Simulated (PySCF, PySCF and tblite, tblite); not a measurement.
# C6H7NO2: a path driven as rotation about a bond, and NMR exchange, part 2 of 2

PySCF and tblite. Atoms count from 0. The steps go on from the part before.

### 8 Shieldings, saddle of leg 1: PBE0/pcSseg-1

What the job is given:

```
{"job": {"kind": "nmr", "xc": "PBE0", "basis": "pcSseg-1", "pop": false}, "charge": 0, "multiplicity": 1}
O      1.966580     0.498756    -1.819039
C      2.270148     0.790412    -0.695217
N      1.572330     0.449613     0.419769
C      0.317381    -0.163097     0.342347
C     -0.925053     0.279336     0.056576
C     -1.483421     1.592382    -0.195730
O     -0.897621     2.633779    -0.022170
C     -1.517310    -1.111121     0.094782
C     -0.086013    -1.609783     0.421208
H      3.189159     1.348113    -0.438947
H      1.884834     0.775492     1.322564
H     -2.529466     1.573374    -0.560785
H     -2.254088    -1.278399     0.877410
H     -1.907952    -1.460092    -0.857724
H      0.365232    -2.241116    -0.341442
H      0.035260    -2.077650     1.396398
```

The log of the run:

```text
coarse grid: 14096 points
cycle   1  E = -437.1257334492  dE =  1.842e+00  |g| = 1.105e+00  |ddm| = 3.878e+00
cycle   2  E = -436.1018410402  dE =  1.024e+00  |g| = 2.480e+00  |ddm| = 4.106e+00
cycle   3  E = -437.3704656037  dE = -1.269e+00  |g| = 1.748e-01  |ddm| = 3.255e+00
cycle   4  E = -437.3743272185  dE = -3.862e-03  |g| = 1.295e-01  |ddm| = 2.421e-01
cycle   5  E = -437.3776026372  dE = -3.275e-03  |g| = 4.219e-02  |ddm| = 1.157e-01
cycle   6  E = -437.3779420901  dE = -3.395e-04  |g| = 1.286e-02  |ddm| = 4.232e-02
cycle   7  E = -437.3779743583  dE = -3.227e-05  |g| = 3.597e-03  |ddm| = 1.093e-02
cycle   8  E = -437.3779769774  dE = -2.619e-06  |g| = 1.116e-03  |ddm| = 4.382e-03
final grid: 138264 points
cycle   9  E = -437.4503259299  dE = -1.173e-05  |g| = 1.550e-02  |ddm| = 4.385e-02
cycle  10  E = -437.4501843745  dE =  1.416e-04  |g| = 3.125e-02  |ddm| = 3.526e-02
cycle  11  E = -437.4503719279  dE = -1.876e-04  |g| = 2.253e-03  |ddm| = 2.602e-02
cycle  12  E = -437.4503730559  dE = -1.128e-06  |g| = 3.546e-04  |ddm| = 2.259e-03
cycle  13  E = -437.4503730728  dE = -1.698e-08  |g| = 2.210e-04  |ddm| = 4.618e-04
cycle  14  E = -437.4503730841  dE = -1.123e-08  |g| = 5.957e-05  |ddm| = 2.346e-04
cycle  15  E = -437.4503730849  dE = -8.083e-10  |g| = 1.775e-05  |ddm| = 6.101e-05
converged SCF energy = -437.4503730849

GIAO shielding tensors (ppm)
atom      isotropic    diamagn.    paramagn.     s11        s22        s33       span
  0 O     -101.969     403.036    -505.005   -420.896   -221.490    336.479    757.374
  1 C       26.029     242.790    -216.761    -72.457     59.398     91.145    163.602
  2 N      120.802     334.543    -213.741     27.006    125.554    209.845    182.840
  3 C       27.853     252.679    -224.826    -56.219     20.455    119.323    175.542
  4 C       34.737     268.319    -233.582    -64.464     48.702    119.972    184.435
  5 C       -4.006     240.325    -244.331    -89.234    -17.238     94.453    183.687
  6 O     -380.851     401.013    -781.864  -1096.666   -439.691    393.805   1490.471
  7 C      162.843     252.219     -89.376    152.716    162.354    173.459     20.743
  8 C      150.708     252.073    -101.365    139.874    148.290    163.961     24.087
  9 H       23.613      25.660      -2.047     20.452     22.981     27.406      6.954
 10 H       26.289      34.493      -8.205     22.889     25.649     30.328      7.439
 11 H       21.955      27.072      -5.116     20.041     21.436     24.389      4.349
 12 H       29.256      29.932      -0.676     25.530     26.994     35.244      9.714
 13 H       29.002      30.312      -1.310     25.245     27.002     34.758      9.512
 14 H       28.802      30.485      -1.683     26.077     26.904     33.426      7.349
 15 H       29.150      30.165      -1.015     25.957     27.232     34.260      8.303
```

It took 33 s on 1 thread of Arm Neoverse V1, shared host; peak memory 0.84 GiB.

In short: HOMO -7.36 eV, LUMO -2.09 eV; dipole 4.33 D.

The fields below are evaluated on a grid from the run's orbitals.

Frontier orbitals at PBE0/pcSseg-1, with the share of their density that lies nearest to each atom:

```tsv
orbital	energy (eV)	lies on
HOMO	-7.36	O6 48 %; H11 11 %; N2 11 %
LUMO	-2.09	C3, C5 about 24 % each; O6 21 %; C4 13 %
```

ELF in a plane through or near 7 of the atoms.

Ten even steps from '0' (0.00) to '9' (1.00):
```
0000000000000000000000000000
0000000000000000000000000000
0000000000002440000000000000
0000000000037872003100000000
0000000000268882268710000000
0000000000378384799820000000
0000000000057644476300000000
0000011000000079820000000000
0000698324630342452110000000
0002999748775694786898200000
0002999657167643557999600000
0000685248876585677999500000
0000000037731652463343000000
0000000013200256751000000000
0000000000000036640000000000
0000000000000001100000000000
0000000000000000000000000000
0000000000000000000000000000
0000000000000000000000000000
0000000000000000000000000000
```
The map spans 12.2 Å across and 10.7 Å up, centred on the molecule. Atoms in the plane (x, y in Å): N2 (-1.6, -0.3), C3 (-0.2, -0.3), C4 (0.7, 0.6), C5 (0.7, 2.1), O6 (-0.2, 2.7), C8 (0.7, -1.5), H12 (2.6, -0.4).

log10 of the density (e/Å³) in the same plane.

Ten even steps from ' ' (-4.0) to '@' (1.3):
```
                                                        
                      ..::::::..                        
                    ::--======--::::::....              
                  ::--++**##**++======--::..            
                  ::==**##%%##****++++==--..            
                ..--==**%%@@%%######**==--::            
          ..::::::--==++**##%%@@##**++==--::            
      ..::----==========++++######**++==--::..          
    ..::==++++++++****++++**##@@##**++++==--::..        
    ..--==**##**####%%######%%%%######****++--::        
    ..--==**######%%%%%%%%@@%%############++==::        
    ..::--++++****##%%##################**++==::        
      ..::--====++++********##@@####**++++==--..        
        ....::----========++######**++==--::..          
              ....::::::--==******++==--::..            
                      ..::--========--::..              
                        ..::------::::..                
                            ........                    
                                                        
                                                        
```
The map spans 12.2 Å across and 10.7 Å up, centred on the molecule. Atoms in the plane (x, y in Å): N2 (-1.6, -0.3), C3 (-0.2, -0.3), C4 (0.7, 0.6), C5 (0.7, 2.1), O6 (-0.2, 2.7), C8 (0.7, -1.5), H12 (2.6, -0.4).

On the surface of density 0.002 e/bohr³ the electrostatic potential runs from -1.89 V near O0 to 2.22 V near H10.

### 9 Shieldings, end: PBE0/pcSseg-1

What the job is given:

```
{"job": {"kind": "nmr", "xc": "PBE0", "basis": "pcSseg-1", "pop": false}, "charge": 0, "multiplicity": 1}
O      1.488585     1.626923    -1.553876
C      2.102570     1.184942    -0.629036
N      1.647595     0.224535     0.242648
C      0.365099    -0.259596     0.246117
C     -0.846974     0.219492    -0.126556
C     -1.354350     1.510785    -0.521502
O     -0.775465     2.562251    -0.385173
C     -1.533357    -1.104639     0.137811
C     -0.147253    -1.626558     0.597466
H      3.139954     1.477963    -0.382401
H      2.313678    -0.233397     0.849941
H     -2.382811     1.470504    -0.936734
H     -2.298877    -1.084574     0.910814
H     -1.923906    -1.599559    -0.748476
H      0.263124    -2.439801     0.000643
H     -0.086715    -1.887594     1.652692
```

The log of the run:

```text
coarse grid: 14096 points
cycle   1  E = -437.1131414543  dE =  1.885e+00  |g| = 1.125e+00  |ddm| = 3.886e+00
cycle   2  E = -435.8003373302  dE =  1.313e+00  |g| = 2.723e+00  |ddm| = 5.127e+00
cycle   3  E = -437.3774911811  dE = -1.577e+00  |g| = 1.736e-01  |ddm| = 4.254e+00
cycle   4  E = -437.3804977584  dE = -3.007e-03  |g| = 1.428e-01  |ddm| = 2.648e-01
cycle   5  E = -437.3848017671  dE = -4.304e-03  |g| = 3.548e-02  |ddm| = 1.254e-01
cycle   6  E = -437.3850038581  dE = -2.021e-04  |g| = 1.618e-02  |ddm| = 4.073e-02
cycle   7  E = -437.3850562348  dE = -5.238e-05  |g| = 3.702e-03  |ddm| = 1.359e-02
cycle   8  E = -437.3850591780  dE = -2.943e-06  |g| = 1.066e-03  |ddm| = 5.441e-03
final grid: 138264 points
cycle   9  E = -437.4572482020  dE = -1.044e-05  |g| = 1.645e-02  |ddm| = 4.074e-02
cycle  10  E = -437.4570763921  dE =  1.718e-04  |g| = 3.401e-02  |ddm| = 3.900e-02
cycle  11  E = -437.4572993156  dE = -2.229e-04  |g| = 2.374e-03  |ddm| = 2.978e-02
cycle  12  E = -437.4573005842  dE = -1.269e-06  |g| = 3.762e-04  |ddm| = 2.560e-03
cycle  13  E = -437.4573006056  dE = -2.138e-08  |g| = 2.270e-04  |ddm| = 5.390e-04
cycle  14  E = -437.4573006175  dE = -1.191e-08  |g| = 6.003e-05  |ddm| = 2.436e-04
cycle  15  E = -437.4573006183  dE = -7.905e-10  |g| = 2.193e-05  |ddm| = 6.613e-05
converged SCF energy = -437.4573006183

GIAO shielding tensors (ppm)
atom      isotropic    diamagn.    paramagn.     s11        s22        s33       span
  0 O     -169.533     402.636    -572.169   -574.784   -274.299    340.484    915.269
  1 C       30.751     243.082    -212.331    -73.048     73.683     91.619    164.667
  2 N       98.571     334.421    -235.850    -24.695    142.659    177.749    202.444
  3 C       43.629     254.755    -211.126    -40.363     37.300    133.950    174.313
  4 C       59.328     264.883    -205.556    -29.297     76.196    131.085    160.383
  5 C       -2.021     241.478    -243.499    -87.236    -15.174     96.348    183.584
  6 O     -400.218     401.947    -802.164  -1157.787   -424.116    381.251   1539.038
  7 C      162.604     251.364     -88.760    152.880    162.193    172.738     19.857
  8 C      157.218     252.607     -95.389    148.723    153.970    168.960     20.237
  9 H       23.460      25.453      -1.993     19.422     23.185     27.771      8.349
 10 H       25.335      34.545      -9.210     21.907     25.907     28.193      6.285
 11 H       21.868      27.100      -5.232     19.434     21.452     24.717      5.283
 12 H       29.029      30.101      -1.072     25.356     26.602     35.130      9.773
 13 H       28.878      30.162      -1.284     25.453     26.602     34.579      9.126
 14 H       29.143      30.356      -1.213     25.716     27.086     34.627      8.911
 15 H       29.169      30.239      -1.070     25.937     27.039     34.532      8.595
```

Run time: 25 s. Hardware: 1 thread of Arm Neoverse V1, shared host; peak memory 0.86 GiB.

This run: HOMO -6.90 eV, LUMO -1.52 eV; dipole 5.86 D.

### 10 Barriers, rates and exchange

What the job is given:

```
{"job": {"smiles": "O=CNC1=C(C=O)CC1", "charge": 0, "mult": 1, "motion": "rotation", "what": "enamine", "atoms": [3, 2], "drives": [{"terms": [["t", [4, 3, 2, 1], 0.25], ["t", [4, 3, 2, 10], 0.25], ["t", [8, 3, 2, 1], 0.25], ["t", [8, 3, 2, 10], 0.25]], "by": 180, "n": 12}], "flip": [3, 2], "study": "path", "level": {"kind": "nmr", "xc": "PBE0", "basis": "pcSseg-1"}, "fields": [100, 400, 800], "first": 1, "seed": 127, "kind": "path"}, "charge": 0, "multiplicity": 1}
O      2.907980    -0.858011    -0.348055
C      2.617873     0.304014    -0.267829
N      1.346559     0.786586    -0.128307
C      0.229158     0.013115    -0.059945
C     -1.085323     0.337905     0.076196
C     -1.702086     1.622175     0.191020
O     -1.069574     2.663984     0.180442
C     -1.522152    -1.110599     0.049776
C     -0.017422    -1.460778    -0.104818
H      3.359636     1.120966    -0.298669
H      1.168730     1.784961    -0.066998
H     -2.802959     1.622969     0.291652
H     -1.980723    -1.470462     0.968262
H     -2.143050    -1.388898    -0.799031
H      0.261912    -1.938977    -1.041004
H      0.423841    -2.020005     0.717195
```

The log of the run:

```text
stationary points (kcal/mol above the start)
  n  kind          group   xTB      DFT    lowest mode
  0  minimum      Cs       0.00     0.00      73.6
  1  saddle       C1      12.35    15.18    -126.1
  2  minimum      C1       8.66    10.67      78.1

GFN2-xTB energies: T/K, barrier G, reaction G (kcal/mol), k forward, k back (1/s)
 150.00    11.53     8.48   9.97e-05   1.12e+08
 200.00    11.57     8.49       1.89   1.77e+09
 250.00    11.62     8.49        725   9.53e+09
 298.15    11.67     8.48   3.47e+04   2.87e+10
 350.00    11.73     8.48    6.9e+05   6.78e+10
 400.00    11.80     8.47   5.98e+06   1.27e+11
 500.00    11.94     8.44   1.25e+08   3.07e+11

PBE0/pcSseg-1 + D3(BJ) energies: T/K, barrier G, reaction G (kcal/mol), k forward, k back (1/s)
 150.00    14.36    10.48   7.43e-09   6.94e+06
 200.00    14.40    10.49    0.00152   2.19e+08
 250.00    14.45    10.49       2.42   1.79e+09
 298.15    14.50    10.49        291   7.08e+09
 350.00    14.56    10.48   1.17e+04   2.06e+10
 400.00    14.63    10.47   1.69e+05   4.46e+10
 500.00    14.78    10.45   7.25e+06   1.33e+11
```

Barriers by level (kcal/mol; entropies in cal/(mol K)). Zero-point and thermal terms come from xTB in every row. ΔG‡ leaves symmetry out; the rate counts equivalent paths (a factor of 2); effective ΔG‡, where given, is the barrier that would give that rate by Eyring's equation alone:

```tsv
level	ΔE‡	with zero-point	ΔH‡	ΔS‡	ΔG‡ (298 K)	ΔE of reaction	k at 298 K (1/s)	effective ΔG‡
GFN2-xTB	12.35	11.45	11.26	-1.4	11.67	8.66	3.5e+04	11.26
PBE0/pcSseg-1 + D3(BJ)	15.18	14.29	14.09	-1.4	14.50	10.67	2.9e+02	14.09
```

Sites that the driver pairs across this motion, and where their lines would merge (no couplings; faster rotations or exchange between molecules can average them sooner):

```tsv
nucleus	sites: shielding (ppm)	proton frequency (MHz)	spread (Hz)	coalescence (K)	lines at 298 K
¹⁷O	O6: -294.4; O6 (end): -400.2	800	11478	not given	–
¹⁷O	O0: -136.7; O0 (end): -169.5	800	3562	not given	–
¹³C	C3: 28.3; C3 (end): 43.6	800	3079	not given	–
¹H	H10: 22.57; H10 (end): 25.34	800	2217	not given	–
¹³C	C4: 66.9; C4 (end): 59.3	800	1530	not given	–
¹³C	C1: 25.9; C1 (end): 30.8	800	972	not given	–
¹³C	C8: 153.2; C8 (end): 157.2	800	811	not given	–
¹³C	C5: -4.9; C5 (end): -2.0	800	578	not given	–
```

A dash: the driver gave no coalescence for this row (it judged the minor form too scarce).

Rows that set an atom against itself at the end compare its shielding in the two forms.

Lines of quadrupolar nuclei are broad, so their coalescence could hardly be seen.

### 11 Outcome

The summary covers parts 1 to 2.

```
                        quantity                               value
barrier (PBE0/pcSseg-1 + D3(BJ))  ΔE‡ 15.2, ΔG‡(298 K) 14.5 kcal/mol
              barrier (GFN2-xTB)                   ΔE‡ 12.3 kcal/mol
                   rate at 298 K                         2.9e+02 s⁻¹
                 end of the path        10.7 kcal/mol from the start
```

DFT puts the top 15.2 kcal/mol above the start (xTB: 12.3); the rate from the DFT barrier is 2.9e+02 s⁻¹ at 298 K. An error of 1.4 kcal/mol changes that rate tenfold.
